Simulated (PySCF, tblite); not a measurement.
# C₄H₁₂BGeN: geometry, infrared bands and NMR shifts

Aim: predict the infrared bands and NMR shifts of C₄H₁₂BGeN (`[BH3-][N+]#C[CH2][GeH2][CH2]C`).

Computed with tblite 0.8.0 and PySCF 2.14.0, with density-fitted response routines of our own, on a single molecule in the gas phase. Atoms count from 0, in the outputs and in this text.

## (1) Starting geometry

19 atoms, charge 0, multiplicity 1; geometry from: force field or distance geometry start.

Bonds of the start (Å): B0–N1 1.50, N1–C2 1.14, C2–C3 1.48, C3–Ge4 1.94, Ge4–C5 1.94, C5–C6 1.52, B0–H7 1.19, B0–H8 1.19, B0–H9 1.19, C3–H10 1.12, C3–H11 1.10, Ge4–H12 1.55, Ge4–H13 1.55, C5–H14 1.11, C5–H15 1.11, C6–H16 1.11, C6–H17 1.12, C6–H18 1.11.

## (2) Optimising the geometry with GFN2-xTB

Job settings and geometry (Å):

```
{"job": {"kind": "relax", "xc": "GFN2-xTB", "basis": "xTB"}, "charge": 0, "multiplicity": 1}
B      2.959500    -0.919800     1.708600
N      2.058500    -0.721800     0.524300
C      1.378800    -0.579600    -0.376200
C      0.487800    -0.376300    -1.539800
Ge    -0.629600     1.180300    -1.231300
C     -1.607100     1.007400     0.440000
C     -2.505200    -0.212600     0.411100
H      3.980100    -0.328200     1.537700
H      2.419200    -0.496000     2.685800
H      3.171500    -2.079000     1.857600
H     -0.157300    -1.280600    -1.659900
H      1.096000    -0.238900    -2.443300
H     -1.640700     1.323200    -2.398100
H      0.273100     2.443200    -1.178900
H     -0.876800     0.925000     1.277600
H     -2.217400     1.921800     0.611400
H     -3.230000    -0.134800    -0.419500
H     -3.069900    -0.289100     1.369500
H     -1.900300    -1.135000     0.299300
```

Started as:

```console
> OMP_NUM_THREADS=1 python probes_run.py task.json out
```

One launch serves the whole session: the jobs run in the order shown.

The log of the run:

```text
step      E/eV     max force
  0    -563.66784    3.254
  1    -563.60992    6.639
  2    -563.83731    0.801
  3    -563.85638    0.474
  4    -563.87473    0.655
  5    -563.89283    0.395
  6    -563.90627    0.345
  7    -563.91551    0.201
  8    -563.92117    0.216
  9    -563.92470    0.124
 10    -563.92685    0.109
 11    -563.92830    0.089
 12    -563.92927    0.091
 13    -563.92995    0.068
 14    -563.93041    0.063
 15    -563.93073    0.053
 16    -563.93099    0.042
 17    -563.93123    0.038
 18    -563.93146    0.044
 19    -563.93166    0.045
 20    -563.93182    0.036
 21    -563.93196    0.030
 22    -563.93211    0.041
 23    -563.93227    0.044
 24    -563.93243    0.033
 25    -563.93257    0.039
 26    -563.93268    0.030
 27    -563.93279    0.034
 28    -563.93292    0.037
 29    -563.93307    0.043
 30    -563.93323    0.052
 31    -563.93341    0.038
 32    -563.93361    0.051
 33    -563.93381    0.051
 34    -563.93399    0.042
 35    -563.93410    0.034
 36    -563.93418    0.021
 37    -563.93425    0.026
 38    -563.93431    0.023
 39    -563.93436    0.020
 40    -563.93439    0.013
 41    -563.93441    0.012
 42    -563.93443    0.014
 43    -563.93446    0.018
 44    -563.93449    0.012
 45    -563.93451    0.012
 46    -563.93454    0.013
 47    -563.93456    0.014
 48    -563.93458    0.010
 49    -563.93460    0.010
```

The steps of the relaxation: (not every step is listed) (the energy doesn't fall at every step)

| step | energy from step 0 (eV) | largest force (eV/Å) |
| --- | --- | --- |
| 0 | 0.0000 | 3.2536 |
| 1 | 0.0579 | 6.6392 |
| 2 | -0.1695 | 0.8008 |
| 3 | -0.1885 | 0.4742 |
| 4 | -0.2069 | 0.6549 |
| 5 | -0.2250 | 0.3945 |
| 6 | -0.2384 | 0.3453 |
| 7 | -0.2477 | 0.2013 |
| 8 | -0.2533 | 0.2159 |
| 11 | -0.2605 | 0.0885 |
| 14 | -0.2626 | 0.0633 |
| 17 | -0.2634 | 0.0383 |
| 20 | -0.2640 | 0.0364 |
| 23 | -0.2644 | 0.0444 |
| 26 | -0.2648 | 0.0297 |
| 29 | -0.2652 | 0.0430 |
| 32 | -0.2658 | 0.0510 |
| 35 | -0.2663 | 0.0338 |
| 38 | -0.2665 | 0.0229 |
| 41 | -0.2666 | 0.0122 |
| 44 | -0.2667 | 0.0120 |
| 45 | -0.2667 | 0.0116 |
| 46 | -0.2667 | 0.0130 |
| 47 | -0.2667 | 0.0136 |
| 48 | -0.2667 | 0.0103 |
| 49 | -0.2668 | 0.0098 |

Close pairs (by a distance rule), those that changed most:

| bond | before (Å) | after (Å) | change (Å) |
| --- | --- | --- | --- |
| C3–Ge4 | 1.941 | 2.016 | +0.075 |
| C2–C3 | 1.480 | 1.421 | -0.058 |
| Ge4–H13 | 1.553 | 1.505 | -0.048 |
| Ge4–H12 | 1.551 | 1.511 | -0.040 |
| Ge4–C5 | 1.944 | 1.981 | +0.037 |
| B0–N1 | 1.501 | 1.471 | -0.030 |
| C6–H17 | 1.115 | 1.088 | -0.027 |
| C3–H10 | 1.117 | 1.092 | -0.025 |

The next job starts from the end point, and lists it.

## (3) Harmonic vibrations with GFN2-xTB

Job settings and geometry (Å):

```
{"job": {"kind": "ir", "xc": "GFN2-xTB", "basis": "xTB"}, "charge": 0, "multiplicity": 1}
B      2.918768    -0.909576     1.700876
N      2.065556    -0.734031     0.515642
C      1.410047    -0.609389    -0.422814
C      0.560949    -0.393579    -1.542113
Ge    -0.607836     1.215691    -1.213546
C     -1.622568     1.003701     0.474798
C     -2.528729    -0.221773     0.476378
H      3.917189    -0.298465     1.467604
H      2.300103    -0.453884     2.615159
H      3.105797    -2.084127     1.802200
H     -0.069096    -1.271332    -1.702804
H      1.162810    -0.234823    -2.438851
H     -1.502590     1.323096    -2.426035
H      0.277910     2.432710    -1.204764
H     -0.905330     0.936647     1.294865
H     -2.217621     1.902714     0.642453
H     -3.234582    -0.181206    -0.352336
H     -3.096065    -0.277137     1.403394
H     -1.944516    -1.135987     0.385681
```

The log of the run:

```text
mode    cm-1     km/mol
  1     -28.8      0.02
  2      20.3      3.22
  3      52.4      2.98
  4      70.0      3.68
  5     120.3      1.60
  6     162.0      0.44
  7     178.0      0.49
  8     210.1      0.17
  9     245.4      2.12
 10     322.2      0.15
 11     363.5      6.51
 12     407.0     41.17
 13     519.5     11.73
 14     562.6      3.52
 15     607.3     37.13
 16     628.3    129.24
 17     706.7     17.80
 18     735.9    254.37
 19     738.2     64.19
 20     826.0    216.85
 21     857.5      6.35
 22     863.1     12.09
 23     969.1     20.91
 24    1006.9      6.80
 25    1064.5     29.03
 26    1067.8     23.58
 27    1070.4     77.44
 28    1107.3    125.45
 29    1135.9    169.33
 30    1183.0     12.16
 31    1185.0     12.75
 32    1225.9      6.40
 33    1253.3      2.44
 34    1392.8      8.43
 35    1414.6      2.81
 36    1451.0      0.89
 37    1495.3      2.59
 38    1504.4      3.75
 39    1920.9    318.99
 40    2000.3    479.50
 41    2361.5      6.08
 42    2404.6    212.74
 43    2410.6    208.53
 44    2434.5    268.97
 45    2939.3     14.05
 46    2953.2     10.22
 47    2957.4     29.36
 48    2969.4     21.87
 49    3009.7     30.08
 50    3016.2     38.40
 51    3028.2     29.51
```

The strongest bands and the atoms that carry them (share of the mass-weighted mode):

| cm⁻¹ | km/mol | atoms |
| --- | --- | --- |
| 736 | 254.4 | H13 25 %, C3 12 %, H11 12 %, H12 11 % |
| 826 | 216.8 | H12 49 %, H13 49 % |
| 1136 | 169.3 | C3 37 %, H10 26 %, H11 24 % |
| 1921 | 319.0 | H12 74 %, H13 25 % |
| 2000 | 479.5 | H13 73 %, H12 25 % |
| 2405 | 212.7 | H8 67 %, H7 13 %, H9 10 % |
| 2411 | 208.5 | H7 45 %, H9 45 % |
| 2434 | 269.0 | H9 36 %, H7 34 %, H8 23 % |

## (4) Nuclear shieldings: PBE0/pcSseg-1

Settings changed since step 3:

```diff
@@ -1,2 +1,2 @@
-{"job": {"kind": "ir", "xc": "GFN2-xTB", "basis": "xTB"}, "charge": 0, "multiplicity": 1}
+{"job": {"kind": "nmr", "xc": "PBE0", "basis": "pcSseg-1"}, "charge": 0, "multiplicity": 1}
 B      2.918768    -0.909576     1.700876
```

Level: GIAO PBE0/pcSseg-1 NMR shielding, non-relativistic, gas phase.

The log of the run:

```text
coarse grid: 68104 points
cycle   1  E = -2315.2826678688  dE = -4.428e-02  |g| = 9.939e-01  |ddm| = 3.814e+00
cycle   2  E = -2315.0909710028  dE =  1.917e-01  |g| = 1.331e+00  |ddm| = 1.477e+00
cycle   3  E = -2315.3748090317  dE = -2.838e-01  |g| = 4.256e-01  |ddm| = 1.065e+00
cycle   4  E = -2315.4118272000  dE = -3.702e-02  |g| = 9.413e-02  |ddm| = 2.706e-01
cycle   5  E = -2315.4133316661  dE = -1.504e-03  |g| = 1.617e-02  |ddm| = 6.502e-02
cycle   6  E = -2315.4134021930  dE = -7.053e-05  |g| = 4.345e-03  |ddm| = 1.812e-02
cycle   7  E = -2315.4134059617  dE = -3.769e-06  |g| = 1.417e-03  |ddm| = 4.525e-03
final grid: 144536 points
cycle   8  E = -2315.4134404354  dE =  4.373e-07  |g| = 2.085e-03  |ddm| = 3.644e-03
cycle   9  E = -2315.4134377602  dE =  2.675e-06  |g| = 4.011e-03  |ddm| = 4.256e-03
cycle  10  E = -2315.4134414235  dE = -3.663e-06  |g| = 7.122e-04  |ddm| = 2.697e-03
cycle  11  E = -2315.4134415288  dE = -1.053e-07  |g| = 5.347e-05  |ddm| = 4.530e-04
cycle  12  E = -2315.4134415296  dE = -8.249e-10  |g| = 7.940e-06  |ddm| = 5.513e-05
converged SCF energy = -2315.4134415296

GIAO shielding tensors (ppm)
atom      isotropic    diamagn.    paramagn.     s11        s22        s33       span
  0 B      143.039     193.372     -50.333    131.169    131.536    166.413     35.244
  1 N       35.756     330.619    -294.863   -120.645    -95.300    323.213    443.858
  2 C       71.256     269.613    -198.357    -27.853    -16.206    257.827    285.681
  3 C      190.136     253.346     -63.209    177.354    183.169    209.886     32.532
  4 Ge    1449.813    2755.850   -1306.037   1341.301   1450.224   1557.915    216.613
  5 C      177.661     251.577     -73.916    169.799    177.714    185.471     15.672
  6 C      175.177     247.714     -72.537    166.448    171.123    187.959     21.510
  7 H       29.837      29.556       0.282     26.481     28.662     34.370      7.888
  8 H       29.918      31.697      -1.779     26.137     29.425     34.192      8.054
  9 H       29.852      29.672       0.179     26.461     28.701     34.393      7.932
 10 H       29.608      30.568      -0.960     24.953     27.437     36.435     11.482
 11 H       29.740      28.110       1.629     23.794     27.448     37.978     14.184
 12 H       27.543      29.592      -2.049     21.136     22.215     39.278     18.143
 13 H       27.301      29.798      -2.498     20.839     22.068     38.995     18.155
 14 H       30.118      33.795      -3.677     25.549     28.348     36.457     10.908
 15 H       30.495      30.247       0.248     24.746     28.429     38.309     13.563
 16 H       30.631      29.562       1.070     25.716     28.863     37.315     11.599
 17 H       30.024      28.573       1.451     24.906     26.848     38.318     13.411
 18 H       30.598      32.459      -1.861     25.148     30.577     36.070     10.922
```

It took 35 s on 1 thread of Arm Neoverse V2, shared host; peak memory 0.88 GiB.

Shifts follow as δ = σ(reference) − σ, with reference shieldings (ppm) from runs at the same level and on the same kind of geometry: ¹H TMS 31.72, ¹³C TMS 186.9, ¹⁵N NH3 267.7, ¹¹B BF3·OEt2 100.1, ⁷³Ge GeMe4 1331. The references are single molecules in the gas phase, so shifts against H2O, NH3, PH3, H3PO4 or CFCl3 are not on the usual liquid scales and can be off by tens of ppm. Atoms listed in one row are averaged.

| atoms | environment | σ (ppm) | δ (ppm) |
| --- | --- | --- | --- |
| C2 | nitrilium-type carbon | 71.3 | 115.7 |
| C6 | methyl carbon | 175.2 | 11.7 |
| C5 | sp3 CH2 bonded to Ge | 177.7 | 9.3 |
| C3 | sp3 CH2 bonded to Ge, α to a nitrile | 190.1 | -3.2 |
| H12, H13 | hydrogen on a germanium bonded to 2 C | 27.42 | 4.30 |
| H10, H11 | hydrogen on an sp3 CH2 bonded to Ge, α to a nitrile | 29.67 | 2.04 |
| H7, H8, H9 | hydrogen on a boron bonded to N | 29.87 | 1.85 |
| H14, H15 | hydrogen on an sp3 CH2 bonded to Ge | 30.31 | 1.41 |
| H16, H17, H18 | hydrogen on a methyl carbon | 30.42 | 1.30 |
| B0 | boron bonded to N, 3 H | 143.0 | -43.0 |
| N1 | donor nitrogen of a Lewis adduct | 35.8 | 232.0 |
| Ge4 | germanium bonded to 2 C, 2 H | 1450 | -119 |

The run also stored atomic charges by several schemes (e):

| atoms | Mulliken | IAO | Hirshfeld | ESP fit |
| --- | --- | --- | --- | --- |
| B0 | -0.10 | -0.42 | -0.11 | -0.19 |
| N1 | -0.27 | 0.03 | -0.01 | -0.02 |
| C2 | 0.26 | 0.20 | 0.15 | 0.27 |
| C3 | -0.43 | -0.54 | -0.12 | -0.42 |
| Ge4 | 0.40 | 0.66 | 0.37 | 0.34 |
| C5 | -0.52 | -0.49 | -0.14 | -0.04 |
| C6 | -0.28 | -0.41 | -0.12 | -0.17 |

Mayer bond orders: B0–N1 0.78, N1–C2 2.54, C2–C3 1.05, C3–Ge4 0.83, Ge4–C5 0.98, C5–C6 1.03.

## (5) Summary of results

| quantity | value |
| --- | --- |
| strongest single infrared mode (GFN2-xTB) | 2000 cm⁻¹, 480 km/mol |
| zero-point energy (GFN2-xTB) | 90.2 kcal/mol |
| ¹³C shifts against TMS (PBE0/pcSseg-1) | 115.7, 11.7, 9.3, -3.2 ppm |
| ¹H shifts against TMS (PBE0/pcSseg-1, means over atoms taken as alike) | 4.30, 2.04, 1.85, 1.41, 1.30 ppm |
| ¹¹B shifts against BF3·OEt2 (PBE0/pcSseg-1) | -43.0 ppm |
| ¹⁵N shifts against NH3 (PBE0/pcSseg-1) | 232.0 ppm |
| ⁷³Ge shifts against GeMe4 (PBE0/pcSseg-1) | -119 ppm |

What this shows: The optimisation took 49 steps and gained 0.267 eV; among the close pairs (by a distance rule), C3–Ge4 changed most, from 1.941 to 2.016 Å. The lowest mode is imaginary (29i cm⁻¹), so the xTB geometry is not a minimum. The strongest single mode, at 2000 cm⁻¹, moves mainly H13. Unscaled tight-binding wavenumbers are off by several per cent, some by more. Its intensities can rank the bands wrongly. At PBE0/pcSseg-1: Shielding is most anisotropic at N1 (span 444 ppm, paramagnetic term -295 ppm). Spin-orbit coupling is left out, which matters for shieldings and couplings at and beside the heavy atoms.
